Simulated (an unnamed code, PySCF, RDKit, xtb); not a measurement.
# CH5AlFN: from the formula to a structure, part 3 of 3

Only the formula CH5AlFN is given. Aim: find the structure of lowest free energy at 298.15 K, then its properties.

xtb, the unnamed code and PySCF; isolated molecules. Earlier steps stand in the parts before.

## (17) The anion at the same geometry (PBE0/def2-TZVPD)

input.yaml

```yaml
crystal:
  periodic: [false, false, false]
  atoms:
    - {symbol: C, position_ang: [1.161563, 0.715487, -0.936693]}
    - {symbol: Al, position_ang: [0.505423, 0.522612, 0.877599]}
    - {symbol: F, position_ang: [0.161693, 1.881510, 1.788189]}
    - {symbol: N, position_ang: [0.229581, -1.026308, 1.677526]}
    - {symbol: H, position_ang: [-0.114756, -1.134780, 2.624853]}
    - {symbol: H, position_ang: [0.388217, -1.935809, 1.259864]}
    - {symbol: H, position_ang: [1.349414, -0.254916, -1.422078]}
    - {symbol: H, position_ang: [0.439526, 1.269646, -1.558613]}
    - {symbol: H, position_ang: [2.102241, 1.289918, -0.955327]}
basis:
  gaussian:
    orbitals: def2-TZVPD
total_charge: -1
magnetization:
  spin_polarized: true
  initial_magnetization: 1
hamiltonian:
  xc: pbe0
scf:
  lower_state_search: "off"
```

Run with:

```
dft run input.yaml --threads 2 --pin off --max-ram 4350MiB --events-out events.jsonl --progress --plain --runs-dir runs
```

Output (excerpt; [...] marks lines left out):

```text
Warning: RAYON_NUM_THREADS=2 ignored (pool sized by the plan → 2); use --threads N
Functional definition: PBE0
  name "PBE0"
[...]
1099 factors; their error is unknown
[...]
mean field -11919.15103070 eV, -438.0207212876 hartree, gradient 8.8e-6 eV, S^2 0.750727; 0 other end points of the search recorded, 0 dependent functions left out
reference -11919.15106823 eV, -438.0207226665 hartree; 21, 20 occupied and 181, 182 virtual orbitals, 1099 factors
Total energy: -11919.15106823 eV, -438.0207226665 hartree
Checks for a lower state left out: stability, starts, cluster_reference, orbital_swaps, neighbouring_geometries, increment
```

It took 25 s on 2 threads of AMD EPYC (Zen 3), shared host; peak memory 0.49 GiB.

Parent less the species with the added electron: -0.48 eV. The extra electron isn't bound at this geometry, so the number measures the basis, not the molecule.

## (18) The triplet at the same geometry (PBE0/def2-TZVPD)

input.yaml, as its differences from that of step 17:

```diff
@@ -6,3 +6,3 @@
     - {symbol: F, position_ang: [0.161693, 1.881510, 1.788189]}
-    - {symbol: N, position_ang: [0.229581, -1.026308, 1.677526]}
+    - {symbol: "N", position_ang: [0.229581, -1.026308, 1.677526]}
     - {symbol: H, position_ang: [-0.114756, -1.134780, 2.624853]}
@@ -15,9 +15,6 @@
     orbitals: def2-TZVPD
-total_charge: -1
 magnetization:
   spin_polarized: true
-  initial_magnetization: 1
+  initial_magnetization: 2
 hamiltonian:
   xc: pbe0
-scf:
-  lower_state_search: "off"
```

Run with:

```
dft run input.yaml --threads 2 --pin off --max-ram 4350MiB --events-out events.jsonl --progress --plain --runs-dir runs
```

Output (excerpt; [...] marks lines left out):

```text
Warning: RAYON_NUM_THREADS=2 ignored (pool sized by the plan → 2); use --threads N
Functional definition: PBE0
  name "PBE0"
[...]
1099 factors; their error is unknown
[...]
mean field -11914.11107124 eV, -437.8355061936 hartree, gradient 1.9e-5 eV, S^2 2.003334; 4 other end points of the search recorded, 0 dependent functions left out
reference -11914.11112759 eV, -437.8355082644 hartree; 21, 19 occupied and 181, 183 virtual orbitals, 1099 factors
Total energy: -11914.11112759 eV, -437.8355082644 hartree
```

Run time: 52 s. Hardware: 2 threads of AMD EPYC (Zen 3), shared host; peak memory 0.54 GiB.

It lies 5.52 eV above the singlet.

## (19) Stability of the closed-shell solution (PBE0/def2-SVP)

job.py

```python
# [CH3][Al]([NH2])[F]
from pyscf import gto, dft

mol = gto.Mole()
mol.atom = [
    ('C', (1.161563, 0.715487, -0.936693)),
    ('Al', (0.505423, 0.522612, 0.877599)),
    ('F', (0.161693, 1.881510, 1.788189)),
    ('N', (0.229581, -1.026308, 1.677526)),
    ('H', (-0.114756, -1.134780, 2.624853)),
    ('H', (0.388217, -1.935809, 1.259864)),
    ('H', (1.349414, -0.254916, -1.422078)),
    ('H', (0.439526, 1.269646, -1.558613)),
    ('H', (2.102241, 1.289918, -0.955327)),
]
mol.max_memory = 3100
mol.spin = 0
mol.basis = 'def2-svp'
mol.verbose = 3
mol.build()

mf = dft.RKS(mol)
mf.xc = 'pbe0'
mf = mf.density_fit(auxbasis='def2-universal-jkfit')
mf.grids.level = 3
mf.max_cycle = 100
mf.kernel()
if not mf.converged:
    mf = mf.newton().run(mf.mo_coeff, mf.mo_occ)

etot = mf.e_tot
print('E(%s) = %.9f' % ('PBE0', etot))
mo_i, mo_e, stable_i, stable_e = mf.stability(internal=True, external=True, return_status=True)
print('stable: internal', stable_i, 'external', stable_e)
```

Run with:

```
OMP_NUM_THREADS=2 python job.py
```

Output:

```text
converged SCF energy = -437.710823131431
E(PBE0) = -437.710823131
<class 'pyscf.df.df_jk.DFRKS'> wavefunction is stable in the internal stability analysis
<class 'pyscf.df.df_jk.DFRKS'> wavefunction is stable in the real -> complex stability analysis
<class 'pyscf.df.df_jk.DFRKS'> wavefunction is stable in the RHF/RKS -> UHF/UKS stability analysis
stable: internal True external True
```

## (20) What came out

This closing draws on all 3 parts.

```
                                                       quantity                                                                    value
                                         lowest structure found                                         [CH3][Al]([NH2])[F], singlet, Cs
                                                  next finalist                        C[NH][AlH][F], singlet, 20.8 kcal/mol higher in G
                      share at equilibrium, among the finalists                                                                  100.0 %
                                                         funnel  26 starts, 19 minima at GFN2-xTB, 8 screening runs, 3 relaxed, 3 ranked
harmonic wavenumbers, lowest and highest (PBE0-D3(BJ)/def2-SVP)                                                         68 and 3715 cm⁻¹
                            rotational constants, same geometry                                             0.2097, 0.1772, 0.09781 cm⁻¹
                                dipole moment (PBE0/def2-TZVPD)                                                                   2.25 D
                                  HOMO energy (PBE0/def2-TZVPD)                                                                 -7.60 eV
                                  LUMO energy (PBE0/def2-TZVPD)                                                                 -0.55 eV
                                HOMO–LUMO gap (PBE0/def2-TZVPD)                                                                  7.05 eV
                     lowest excitation (TD-CAM-B3LYP/def2-SVPD)                                                      6.14 eV (f = 0.069)
                   strongest of the states computed, same level                                                      7.51 eV (f = 0.267)
            lowest triplet excitation, same level, Tamm-Dancoff                                                                  5.74 eV
                                     vertical ionisation energy                                                                 10.03 eV
                                     vertical electron affinity                       -0.48 eV (unbound: the value depends on the basis)
                                  vertical triplet less singlet                                                                 +5.52 eV
```

What this shows: The lowest structure found is `[CH3][Al]([NH2])[F]`. The margin of 20.8 kcal/mol over the next finalist is beyond the usual error of the last level; it says nothing of structures that weren't ranked. HF/STO-3G, r2SCAN-D4/def2-SVP, PBE0-D3(BJ)/def2-SVP, HF/def2-TZVP and MP2/def2-TZVP already put its bonding pattern lowest among the structures in one piece; GFN2-xTB favours the singlet C[NH][AlH][F]. Lowest found is not proven lowest: the search is finite, and each finalist counts with one conformer. Patterns outside the rules of the enumeration were met only by chance. The lowest isomer need not be the one that is made and kept in a bottle, which depends on barriers.
